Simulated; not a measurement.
# Ti3SnO8: the cell at several levels of theory, part 2 of 3

The system is Ti3SnO8, rutile host, a generated structure that needn't be the ground state.

Plane waves. Earlier steps stand in the parts before.

### Step 3. Relaxing with r2SCAN

It starts from the cell of step 2.

The input, input.yaml:

```yaml
crystal:
  lattice:
    - [3.3168588744, -3.3169257396, 0.0]
    - [3.3168588744, 3.3169257396, 0.0]
    - [0.0, 0.0, 6.0739643198]
  atoms:
    - { symbol: Ti, position: [0.5, 0.5, 0.0] }
    - { symbol: Ti, position: [0.0, 0.0, 0.7555993237] }
    - { symbol: O, position: [0.1936257504, 0.1936257504, 0.0] }
    - { symbol: O, position: [0.8063742496, 0.8063742496, 0.0] }
    - { symbol: O, position: [0.699743632, 0.300256368, 0.7632229507] }
    - { symbol: O, position: [0.300256368, 0.699743632, 0.7632229507] }
    - { symbol: Sn, position: [0.5, 0.5, 0.5] }
    - { symbol: Ti, position: [0.0, 0.0, 0.2444006763] }
    - { symbol: O, position: [0.1867774478, 0.1867774478, 0.5] }
    - { symbol: O, position: [0.8132225522, 0.8132225522, 0.5] }
    - { symbol: O, position: [0.699743632, 0.300256368, 0.2367770493] }
    - { symbol: O, position: [0.300256368, 0.699743632, 0.2367770493] }
kpoints:
  mp_grid: { grid: [6, 6, 4] }
hamiltonian:
  xc: r2scan
scf:
  occupations: { method: fermi_dirac, width: 0.02 }
relax:
  f_tol: 0.005
  cell: {}
```

Standard output:

```text
Engine: dft, x86_64-unknown-linux-gnu
Pseudopotentials: kind: paw
Pseudopotential: Ti, paw, valence charge 12, recommended cutoff 500 eV (meta_gga), Ti.paw
Pseudopotential: O, paw, valence charge 6, recommended cutoff 500 eV (meta_gga), O.paw
Pseudopotential: Sn, paw, valence charge 14, recommended cutoff 500 eV (meta_gga), Sn.paw
Functional definition: r2SCAN
  parameter k0 = 0.174
  parameter k1 = 0.065
  parameter a1 = 4.9479
  exchange = r2scan_x(k0 = k0, k1 = k1, a1 = a1)
  correlation = r2scan_c
Crystal: 12 atoms, lattice volume = 133.649 Å³
Basis set: ecut = 500 eV, 3351 PW (Γ), exchange–correlation on 144×144×180 points (64 copies of the dense FFT grid, shifted against one another)
Bands: 61, of which v1, the nominal top of the filled ones, is band 49 counted from 1 (48 counted from 0)
Symmetry: 8 space group operations
Space group: Cmmm (ITA 65), of the structure as read, at distance tolerance 5.1e-5 Å
k-points: 39 of 144
Non-local potential: Ti, projectors of the file, l = 0: 3, l = 1: 2, l = 2: 3, l = 3: 1
Non-local potential: O, projectors of the file, l = 0: 2, l = 1: 2, l = 2: 1
Non-local potential: Sn, projectors of the file, l = 0: 2, l = 1: 2, l = 2: 2, l = 3: 2
PAW form: soft (Blöchl's): semilocal exchange-correlation on the pseudo side does not see the compensation charge
PAW frozen core: Ti, regenerated for the run's functional (the file was generated under x = pbe(κ = 0.804, μ = 0.2195149727645171), c = pbe(β = 0.06672455060314922))
PAW frozen core: O, regenerated for the run's functional (the file was generated under x = pbe(κ = 0.804, μ = 0.2195149727645171), c = pbe(β = 0.06672455060314922))
PAW frozen core: Sn, regenerated for the run's functional (the file was generated under x = pbe(κ = 0.804, μ = 0.2195149727645171), c = pbe(β = 0.06672455060314922))
PAW one-centre angular grid: Ti, 590 points (default); XC on 160 Gauss nodes
PAW one-centre angular grid: O, 302 points (default); XC on 160 Gauss nodes
PAW one-centre angular grid: Sn, 590 points (default); XC on 249 of its mesh's 2787 points in the sphere
Initial density: superposition of atomic densities (neutral atoms: chi_scale 0, normalization atom), corrected by the library's trained network
Initial wavefunctions: pseudopotential atomic-orbital guess
Functional: x = r2scan, c = r2scan; τ floored in thin density (d = 2e-4 eV/Å³)
SCF iter   1: F=—  HF=-18114.686219 eV  |F-HF|=—  |Δ(HF+E_count)|=         —  Δρ=2.56e-2  dr2=1.06e0  dr2_τ=6.93e-1  ethr=1.77e-3  ⟨swp⟩=5.1  Hψ=8798  notcnv=0
preconditioner: auto → Resta (q_TF=auto, 2.591 Å⁻¹)  ε∞=5.7  [insulator: Δε(μ)=2.573 eV  Ē_g=12.808 eV  σ=0.020 eV  W_gap=1.00  n_scr=36 (ndim 8)  ℏωp=27.6 eV  f_vac=0.026  D(μ)=0.00/eV (n_scr^D=0)  ε∞_Penn≈5.7]
SCF iter   2: F=—  HF=-18114.725239 eV  |F-HF|=—  |Δ(HF+E_count)|=   3.90e-2  Δρ=1.22e-2  dr2=1.08e-1  dr2_τ=5.33e-2  ethr=1.08e-3  ⟨swp⟩=3.6  Hψ=5106  notcnv=0  defer=98
SCF iter   3: F=—  HF=-18114.712674 eV  |F-HF|=—  |Δ(HF+E_count)|=   1.26e-2  Δρ=4.38e-3  dr2=1.47e-2  dr2_τ=1.11e-3  ethr=1.10e-4  ⟨swp⟩=2.3  Hψ=3769  notcnv=0  defer=20
automatic band count: iteration 3 solves 59 bands in place of 61: the levels show a gap, and the empty bands left out lie too high to hold charge; the band table lists the bands solved (type scf.n_extra_bands for more)
SCF iter   4: F=—  HF=-18114.712725 eV  |F-HF|=—  |Δ(HF+E_count)|=   5.05e-5  Δρ=1.50e-3  dr2=2.27e-3  dr2_τ=3.78e-4  ethr=1.50e-5  ⟨swp⟩=2.0  Hψ=3587  notcnv=0  defer=20
SCF iter   5: F=—  HF=-18114.712382 eV  |F-HF|=—  |Δ(HF+E_count)|=   3.43e-4  Δρ=4.32e-4  dr2=2.88e-4  dr2_τ=3.68e-5  ethr=2.31e-6  ⟨swp⟩=2.0  Hψ=3762  notcnv=0  defer=20
SCF iter   6: F=—  HF=-18114.711965 eV  |F-HF|=—  |Δ(HF+E_count)|=   4.17e-4  Δρ=1.37e-4  dr2=3.01e-5  dr2_τ=2.10e-6  ethr=2.94e-7  ⟨swp⟩=2.0  Hψ=3159  notcnv=0  defer=20
SCF iter   7: F=—  HF=-18114.712371 eV  |F-HF|=—  |Δ(HF+E_count)|=   4.06e-4  Δρ=5.30e-5  dr2=4.19e-6  dr2_τ=3.33e-7  ethr=3.07e-8  ⟨swp⟩=2.1  Hψ=3277  notcnv=0  defer=20
SCF iter   8: F=—  HF=-18114.712370 eV  |F-HF|=—  |Δ(HF+E_count)|=   1.05e-7  Δρ=2.64e-5  dr2=9.79e-7  dr2_τ=1.10e-7  ethr=4.28e-9  ⟨swp⟩=2.0  Hψ=3476  notcnv=0  defer=20
SCF iter   9: F=-18114.712370 eV  HF=-18114.712370 eV  |F-HF|=3.02e-8  |Δ(HF+E_count)|=   4.39e-8  Δρ=8.29e-6  dr2=9.64e-8  dr2_τ=9.74e-9  ethr=1.02e-10  ⟨swp⟩=3.7  Hψ=9162  notcnv=0
SCF 1 converged in 9 iterations: F = -18114.712370 eV  dr2 = 9.64e-8
relax step   1: F+E_penalty+E_count = -18114.71237034 eV  Δ(F+E_penalty+E_count) = +0.000e0 eV  max|allowed force component| = 1.516e-1 eV/Å  Δτ_max = 0.0000 Å  P = -5.970 GPa  Ω = 133.649 Å³  (9 SCF iters, dr2 threshold 1.00e-7 eV, accepted)
Crystal: 12 atoms, lattice volume = 130.580 Å³
Basis set: ecut = 500 eV, 3283 PW (Γ), exchange–correlation on 144×144×180 points (64 copies of the dense FFT grid, shifted against one another)
Initial density: handed on by an earlier stage of this run
Initial wavefunctions: those handed on with the density
iter 1 solved again at ethr=2.34e-5 eV; its pass at ethr=3.10e-3 eV (dr2=2.30e-2 eV) is discarded
SCF iter   1: F=—  HF=-18114.753074 eV  |F-HF|=—  |Δ(HF+E_count)|=         —  Δρ=4.54e-3  dr2=2.26e-2  dr2_τ=7.12e-2  ethr=2.34e-5  ⟨swp⟩=1.8  Hψ=11863  notcnv=0
automatic band count: iteration 1 solves 57 bands in place of 61: the levels show a gap, and the empty bands left out lie too high to hold charge; the band table lists the bands solved (type scf.n_extra_bands for more)
preconditioner: auto → Resta (q_TF=auto, 2.601 Å⁻¹)  ε∞=6.5  [insulator: Δε(μ)=2.228 eV  Ē_g=11.884 eV  σ=0.020 eV  W_gap=1.00  n_scr=36 (ndim 8)  ℏωp=28.0 eV  f_vac=0.018  D(μ)=0.00/eV (n_scr^D=0)  ε∞_Penn≈6.5]
SCF iter   2: F=—  HF=-18114.785194 eV  |F-HF|=—  |Δ(HF+E_count)|=   3.21e-2  Δρ=1.64e-3  dr2=3.52e-3  dr2_τ=7.53e-4  ethr=2.30e-5  ⟨swp⟩=2.0  Hψ=3784  notcnv=0
SCF iter   3: F=—  HF=-18114.785385 eV  |F-HF|=—  |Δ(HF+E_count)|=   1.91e-4  Δρ=8.80e-4  dr2=1.07e-3  dr2_τ=5.87e-5  ethr=3.59e-6  ⟨swp⟩=2.0  Hψ=3396  notcnv=0
SCF iter   4: F=—  HF=-18114.785099 eV  |F-HF|=—  |Δ(HF+E_count)|=   2.87e-4  Δρ=3.55e-4  dr2=1.42e-4  dr2_τ=1.61e-5  ethr=1.09e-6  ⟨swp⟩=2.0  Hψ=3335  notcnv=0
SCF iter   5: F=—  HF=-18114.785098 eV  |F-HF|=—  |Δ(HF+E_count)|=   3.67e-7  Δρ=1.58e-4  dr2=3.45e-5  dr2_τ=4.69e-6  ethr=1.45e-7  ⟨swp⟩=2.0  Hψ=3337  notcnv=0
SCF iter   6: F=—  HF=-18114.785096 eV  |F-HF|=—  |Δ(HF+E_count)|=   1.97e-6  Δρ=5.71e-5  dr2=4.01e-6  dr2_τ=3.90e-7  ethr=3.52e-8  ⟨swp⟩=2.0  Hψ=3329  notcnv=0
SCF iter   7: F=-18114.785096 eV  HF=-18114.785097 eV  |F-HF|=3.76e-7  |Δ(HF+E_count)|=   2.10e-7  Δρ=2.16e-5  dr2=7.32e-7  dr2_τ=5.46e-8  ethr=1.22e-9  ⟨swp⟩=5.0  Hψ=7675  notcnv=0
SCF 2 converged in 7 iterations: F = -18114.785096 eV  dr2 = 7.32e-7
relax step   2: F+E_penalty+E_count = -18114.78509620 eV  Δ(F+E_penalty+E_count) = -7.273e-2 eV  max|allowed force component| = 8.962e-2 eV/Å  Δτ_max = 0.0101 Å  P = -0.908 GPa  Ω = 130.580 Å³  energy of the carried Pulay correction = +1.833e-3 eV  (7 SCF iters, dr2 threshold 1.20e-6 eV, accepted)
Crystal: 12 atoms, lattice volume = 129.962 Å³
Basis set: ecut = 500 eV, 3281 PW (Γ), exchange–correlation on 144×144×180 points (64 copies of the dense FFT grid, shifted against one another)
iter 1 solved again at ethr=9.09e-7 eV; its pass at ethr=3.10e-3 eV (dr2=8.90e-4 eV) is discarded
SCF iter   1: F=—  HF=-18114.786923 eV  |F-HF|=—  |Δ(HF+E_count)|=         —  Δρ=8.56e-4  dr2=8.59e-4  dr2_τ=6.00e-3  ethr=9.09e-7  ⟨swp⟩=2.0  Hψ=11202  notcnv=0
automatic band count: iteration 1 solves 57 bands in place of 61: the levels show a gap, and the empty bands left out lie too high to hold charge; the band table lists the bands solved (type scf.n_extra_bands for more)
preconditioner: auto → Resta (q_TF=auto, 2.603 Å⁻¹)  ε∞=6.6  [insulator: Δε(μ)=2.202 eV  Ē_g=11.875 eV  σ=0.020 eV  W_gap=1.00  n_scr=36 (ndim 8)  ℏωp=28.0 eV  f_vac=0.021  D(μ)=0.00/eV (n_scr^D=0)  ε∞_Penn≈6.6]
SCF iter   2: F=—  HF=-18114.788425 eV  |F-HF|=—  |Δ(HF+E_count)|=   1.50e-3  Δρ=3.78e-4  dr2=2.05e-4  dr2_τ=2.09e-5  ethr=8.76e-7  ⟨swp⟩=2.0  Hψ=3589  notcnv=0
SCF iter   3: F=—  HF=-18114.788405 eV  |F-HF|=—  |Δ(HF+E_count)|=   2.04e-5  Δρ=1.83e-4  dr2=4.37e-5  dr2_τ=5.34e-6  ethr=2.10e-7  ⟨swp⟩=2.0  Hψ=3040  notcnv=0
SCF iter   4: F=—  HF=-18114.788404 eV  |F-HF|=—  |Δ(HF+E_count)|=   1.40e-6  Δρ=6.88e-5  dr2=4.37e-6  dr2_τ=4.81e-7  ethr=4.46e-8  ⟨swp⟩=2.0  Hψ=3346  notcnv=0
SCF iter   5: F=—  HF=-18114.788405 eV  |F-HF|=—  |Δ(HF+E_count)|=   1.05e-6  Δρ=3.03e-5  dr2=1.28e-6  dr2_τ=1.27e-7  ethr=1.22e-9  ⟨swp⟩=5.0  Hψ=7585  notcnv=0
SCF iter   6: F=-18114.788404 eV  HF=-18114.788404 eV  |F-HF|=4.69e-8  |Δ(HF+E_count)|=   1.08e-7  Δρ=1.01e-5  dr2=1.29e-7  dr2_τ=1.80e-8  ethr=1.22e-9  ⟨swp⟩=4.7  Hψ=7181  notcnv=0
SCF 3 converged in 6 iterations: F = -18114.788404 eV  dr2 = 1.29e-7
relax step   3: F+E_penalty+E_count = -18114.78840442 eV  Δ(F+E_penalty+E_count) = -3.308e-3 eV  max|allowed force component| = 5.231e-2 eV/Å  Δτ_max = 0.0043 Å  P = +0.104 GPa  Ω = 129.962 Å³  energy of the carried Pulay correction = +2.207e-3 eV  (6 SCF iters, dr2 threshold 1.20e-6 eV, accepted)
[... 9 lines left out ...]
relax step   4: F+E_penalty+E_count = -18114.78879947 eV  Δ(F+E_penalty+E_count) = -3.950e-4 eV  max|allowed force component| = 3.123e-2 eV/Å  Δτ_max = 0.0009 Å  P = +0.102 GPa  Ω = 129.922 Å³  energy of the carried Pulay correction = +2.232e-3 eV  (4 SCF iters, dr2 threshold 4.52e-7 eV, accepted)
[... 10 lines left out ...]
relax step   5: F+E_penalty+E_count = -18114.78891806 eV  Δ(F+E_penalty+E_count) = -1.186e-4 eV  max|allowed force component| = 3.704e-3 eV/Å  Δτ_max = 0.0016 Å  P = +0.005 GPa  Ω = 129.936 Å³  energy of the carried Pulay correction = +2.223e-3 eV  (5 SCF iters, dr2 threshold 1.25e-7 eV, accepted)
Initial wavefunctions: pseudopotential atomic-orbital guess (no wavefunctions were taken with the density)
iter 1 solved again at ethr=4.43e-8 eV; its pass at ethr=3.10e-3 eV (dr2=4.34e-5 eV) is discarded
SCF iter   1: F=—  HF=-18114.786045 eV  |F-HF|=—  |Δ(HF+E_count)|=         —  Δρ=9.27e-5  dr2=1.12e-6  dr2_τ=5.63e-6  ethr=4.43e-8  ⟨swp⟩=4.0  Hψ=15806  notcnv=0
preconditioner: auto → Resta (q_TF=auto, 2.603 Å⁻¹)  ε∞=6.0  [insulator: Δε(μ)=2.183 eV  Ē_g=12.521 eV  σ=0.020 eV  W_gap=1.00  n_scr=36 (ndim 8)  ℏωp=28.0 eV  f_vac=0.022  D(μ)=0.00/eV (n_scr^D=0)  ε∞_Penn≈6.0]
SCF iter   2: F=—  HF=-18114.786580 eV  |F-HF|=—  |Δ(HF+E_count)|=   5.35e-4  Δρ=4.87e-5  dr2=3.30e-7  dr2_τ=3.88e-7  ethr=1.14e-9  ⟨swp⟩=2.1  Hψ=3760  notcnv=0
SCF iter   3: F=—  HF=-18114.786581 eV  |F-HF|=—  |Δ(HF+E_count)|=   6.38e-7  Δρ=7.02e-6  dr2=5.20e-8  dr2_τ=8.85e-9  ethr=3.37e-10  ⟨swp⟩=2.0  Hψ=3625  notcnv=0
SCF iter   4: F=—  HF=-18114.786581 eV  |F-HF|=—  |Δ(HF+E_count)|=   5.09e-9  Δρ=1.62e-6  dr2=4.31e-9  dr2_τ=3.98e-10  ethr=5.31e-11  ⟨swp⟩=2.0  Hψ=3198  notcnv=0
SCF iter   5: F=—  HF=-18114.786581 eV  |F-HF|=—  |Δ(HF+E_count)|=  5.09e-11  Δρ=6.60e-7  dr2=8.67e-10  dr2_τ=3.65e-11  ethr=4.40e-12  ⟨swp⟩=2.0  Hψ=3467  notcnv=0
SCF iter   6: F=—  HF=-18114.786581 eV  |F-HF|=—  |Δ(HF+E_count)|=  1.89e-10  Δρ=4.97e-7  dr2=2.83e-10  dr2_τ=3.84e-11  ethr=1.00e-12  ⟨swp⟩=2.0  Hψ=3532  notcnv=0
SCF iter   7: F=-18114.786581 eV  HF=-18114.786581 eV  |F-HF|=0.00e0  |Δ(HF+E_count)|=  4.37e-11  Δρ=8.66e-8  dr2=7.12e-12  dr2_τ=1.06e-12  ethr=1.00e-12  ⟨swp⟩=5.0  Hψ=7834  notcnv=0
SCF 6 converged in 7 iterations: F = -18114.786581 eV  dr2 = 7.12e-12
relax step   6: F+E_penalty+E_count = -18114.78658071 eV  Δ(F+E_penalty+E_count) = +2.337e-3 eV  max|allowed force component| = 3.725e-3 eV/Å  Δτ_max = 0.0000 Å  P = +0.018 GPa  Ω = 129.936 Å³  stress off target by 2.09e-2 GPa  SCF on the basis re-selected at this cell (its energy is not comparable with the rows above)  (7 SCF iters)
basis re-selected at this cell: Δ(F+E_penalty+E_count) = +2.337e-3 eV, ΔP = +0.013 GPa vs the last step (what re-selecting the basis moved, of the pressure what is left beyond the Pulay correction that the steps carried, after the strain that the cell walked since its last selection, with what the two solves' SCF thresholds leave and, on support functions, any second-order correction that the steps lacked; it is no measure of the basis error at this ecutwfc). This SCF's stress stands 2.09e-2 GPa from its target on what of the cell is left free (relax.cell.stress_tol is 5.00e-2 GPa) and its largest allowed force component is 3.73e-3 eV/Å (relax.f_tol is 5.00e-3 eV/Å): within both
SCF converged after 7 iterations
Free energy (F): -18114.786581 eV
Harris-Foulkes:  -18114.786581 eV  (|F-HF|=0.00e0)
Internal energy: -18114.786581 eV  (E = F + TS)
E sigma→0 (E₀):  -18114.786581 eV
Fermi energy:    9.983712 eV
--- Per-component energies (eV) ---
  E_band       = -743.740963
  E_kinetic    = 2418.829195
  E_local      = -6053.943900  (includes V_loc(G=0)·N_el)
  E_nonlocal   = 353.226002
  E_hartree    = 2503.071520
  E_xc         = -1242.308311
  E_vxc        = -1351.201050  (∫ρ·V_xc dr)
  E_paw        = -8613.747335  (= ΣΔE_a)
  E_vpaw       = -1204.853221  (= ΣTr[D̂ρ^β])
  E_aug_tail   = 0.009106  (compensation charges beyond the density's cutoff)
  E_vtau       = 88.049774  (kinetic-family band-sum trace: ∫τ·v_τ [+ j·A + Jᵃ·Aᵃ] dr)
  E_ewald      = -7479.642279
  E_core_change = -0.280579  (= ΣΔE_core)
  E_smearing   = -0.000000  (= −TS)
  E_closure    = 0.000000  (closes the sum)
  Σ components = -18114.786581   (vs F -18114.786581, Δ=0.00e0)
--- Forces (eV/Å), atoms counted from 1 ---
  atom   1  Ti    -0.00000000    -0.00000000     0.00000000
  atom   2  Ti    -0.00000000    -0.00000000    -0.00263573
  atom   3  O     -0.00048980    -0.00000000     0.00000000
  atom   4  O      0.00048980     0.00000000     0.00000000
  atom   5  O      0.00000000     0.00061753    -0.00124905
  atom   6  O      0.00000000    -0.00061753    -0.00124905
  atom   7  Sn    -0.00000000    -0.00000000     0.00000000
  atom   8  Ti     0.00000000     0.00000000     0.00263573
  atom   9  O     -0.00372536    -0.00000000     0.00000000
  atom  10  O      0.00372536     0.00000000     0.00000000
  atom  11  O     -0.00000000     0.00061753     0.00124905
  atom  12  O      0.00000000    -0.00061753     0.00124905
  max |Σ_I F_I| component: 3.47e-18 eV/Å
--- Stress (GPa, compression-positive) ---
        0.017313      -0.000000       0.000000
       -0.000000       0.015448       0.000000
        0.000000       0.000000       0.020905
  P = ⅓ Tr σ = 0.0179 GPa (0.179 kbar)
--- Band table (eV; the first three rows and the last of 39) ---
  k-point 0: bands = ["-50.2984", "-50.2866", "-50.2578", "-25.7158", "-25.5822", "-25.5120", "-25.5013", "-25.3935", "-25.3899", "-25.3785", "-25.3735", "-25.3200", "-12.5527", "-12.5154", "-11.8798", "-11.7809", "-11.7805", "-10.6142", "-9.3282", "-9.1550", "-9.0102", "-8.7913", "-8.5354", "-8.3192", "-8.1158", "1.5182", "3.7026", "3.9501", "4.2624", "4.4702", "4.5200", "4.9495", "4.9648", "5.1056", "5.3818", "5.4496", "5.7530", "6.0741", "6.1411", "6.3763", "6.4498", "6.8620", "7.0472", "7.4172", "7.4583", "7.8796", "8.2769", "8.2986", "8.8937", "11.0771", "11.6488", "11.7368", "11.9609", "12.1837", "12.2260", "12.3040", "12.8668", "13.3475", "13.5785", "14.4279", "14.6499"]
  k-point 1: bands = ["-50.2970", "-50.2835", "-50.2623", "-25.6611", "-25.5831", "-25.4996", "-25.4995", "-25.4093", "-25.3998", "-25.3783", "-25.3740", "-25.3669", "-12.5372", "-12.4998", "-11.8693", "-11.7809", "-11.7803", "-10.4815", "-9.6046", "-9.1092", "-8.9928", "-8.9323", "-8.5821", "-8.2252", "-7.9850", "1.6962", "3.4345", "4.0333", "4.4009", "4.4592", "4.5283", "4.5410", "5.1270", "5.2986", "5.4090", "5.4615", "5.7504", "6.0241", "6.0719", "6.3643", "6.6077", "6.7228", "7.3437", "7.3542", "7.4331", "7.6046", "8.1559", "8.2246", "8.7844", "11.3607", "11.5580", "11.8003", "12.1126", "12.1727", "12.2764", "12.3158", "12.7625", "13.3235", "13.8400", "14.4839", "14.8033"]
  k-point 2: bands = ["-50.2961", "-50.2760", "-50.2707", "-25.5849", "-25.5485", "-25.4978", "-25.4935", "-25.4810", "-25.4312", "-25.4046", "-25.3710", "-25.3639", "-12.5218", "-12.4838", "-11.8586", "-11.7809", "-11.7801", "-10.1811", "-10.0155", "-9.0532", "-9.0432", "-8.9862", "-8.6389", "-8.1536", "-7.8845", "1.9466", "3.1026", "4.0490", "4.3275", "4.3921", "4.6412", "4.9816", "4.9860", "5.0387", "5.2540", "5.6987", "5.7210", "6.1715", "6.1880", "6.4312", "6.4424", "6.9615", "7.0064", "7.1007", "7.2027", "7.9586", "8.1866", "8.2280", "8.4930", "11.4184", "11.6177", "11.9303", "12.1545", "12.2485", "12.3764", "12.4054", "12.5445", "13.2992", "14.0232", "14.6256", "14.8563"]
  k-point 38: bands = ["-50.2943", "-50.2776", "-50.2707", "-25.5831", "-25.5480", "-25.5059", "-25.4942", "-25.4892", "-25.4328", "-25.4068", "-25.3667", "-25.3592", "-12.5602", "-12.4951", "-11.8640", "-11.7820", "-11.7715", "-9.6961", "-9.6897", "-9.1688", "-9.1456", "-9.1333", "-8.7370", "-8.4362", "-7.9826", "1.7103", "3.1119", "3.6838", "3.9048", "3.9608", "4.5486", "4.8864", "4.9449", "5.3904", "5.9545", "6.0809", "6.3216", "6.3971", "6.7154", "6.9703", "7.0538", "7.0571", "7.1142", "7.1723", "7.1924", "7.2626", "7.3840", "7.9028", "8.1996", "11.6761", "11.8565", "12.0285", "12.0290", "12.2508", "12.3095", "12.4001", "12.4415", "12.5456", "13.8957", "14.8535", "15.0495"]
--- Relaxed structure (5 steps of the walk, 5 accepted, 1 SCFs on fresh bases) ---
  F+E_penalty+E_count = -18114.78658071 eV   max|allowed force component| = 3.725e-3 eV/Å   (the final SCF, on the basis selected at the relaxed cell)
  cell:  # Å, volume = 129.9360 Å³
    - [3.280181794930361, -3.2796424169515226, 0.0]
    - [3.280181794930361, 3.2796424169515226, 0.0]
    - [0.0, 0.0, 6.039140830606488]
  atoms:
    - { symbol: Ti, position: [0.5, 0.5, 2.1754678298146764e-20] }
    - { symbol: Ti, position: [-8.17195951758656e-21, -1.361978609759039e-20, 0.754986384149702] }
    - { symbol: O, position: [0.19462212641889146, 0.19462212641889146, 2.1754678298146764e-20] }
    - { symbol: O, position: [0.8053778735811086, 0.8053778735811086, 2.1754678298146764e-20] }
    - { symbol: O, position: [0.6997951468028987, 0.3002048531971014, 0.7616657711070929] }
    - { symbol: O, position: [0.3002048531971014, 0.6997951468028987, 0.7616657711070929] }
    - { symbol: Sn, position: [0.5, 0.5, 0.5] }
    - { symbol: Ti, position: [-8.17195951758656e-21, -1.361978609759039e-20, 0.2450136158502983] }
    - { symbol: O, position: [0.1879707727363953, 0.1879707727363953, 0.5] }
    - { symbol: O, position: [0.8120292272636048, 0.8120292272636048, 0.5] }
    - { symbol: O, position: [0.6997951468028987, 0.3002048531971014, 0.23833422889290726] }
    - { symbol: O, position: [0.3002048531971014, 0.6997951468028987, 0.23833422889290726] }
```

Wall time 24 s (1 × NVIDIA H100 80GB HBM3 with 2 threads of AMD EPYC 7R13 (Zen 3), shared host); peak host memory 1.2 GiB.

Step by step:

| step | energy change (meV/atom) | largest force (eV/Å) | pressure (GPa) | volume (Å³/atom) |
| --- | --- | --- | --- | --- |
| 1 | 0.0 | 0.1516 | -5.97 | 11.137 |
| 2 | -6.1 | 0.0896 | -0.91 | 10.882 |
| 3 | -6.3 | 0.0523 | 0.10 | 10.830 |
| 4 | -6.4 | 0.0312 | 0.10 | 10.827 |
| 5 | -6.4 | 0.0037 | 0.01 | 10.828 |
| 6 | -6.2 | 0.0037 | 0.02 | 10.828 |

Step 6 solves the same cell on a plane-wave basis chosen anew, so the energy can jump there without a move.

The table lists every geometry solved, with passes on a fresh basis, whose energies don't compare exactly with the rows above.

|  | before | after | change |
| --- | --- | --- | --- |
| a (Å) | 6.634 | 6.559 | -1.12 % |
| b (Å) | 6.634 | 6.560 | -1.11 % |
| c (Å) | 6.074 | 6.039 | -0.57 % |
| volume (Å³/atom) | 11.137 | 10.828 | -2.78 % |
| shortest distance (Å) | 1.956 | 1.947 | -0.46 % |
| space group | Cmmm | Cmmm | same |

[end of part 2 of 3]
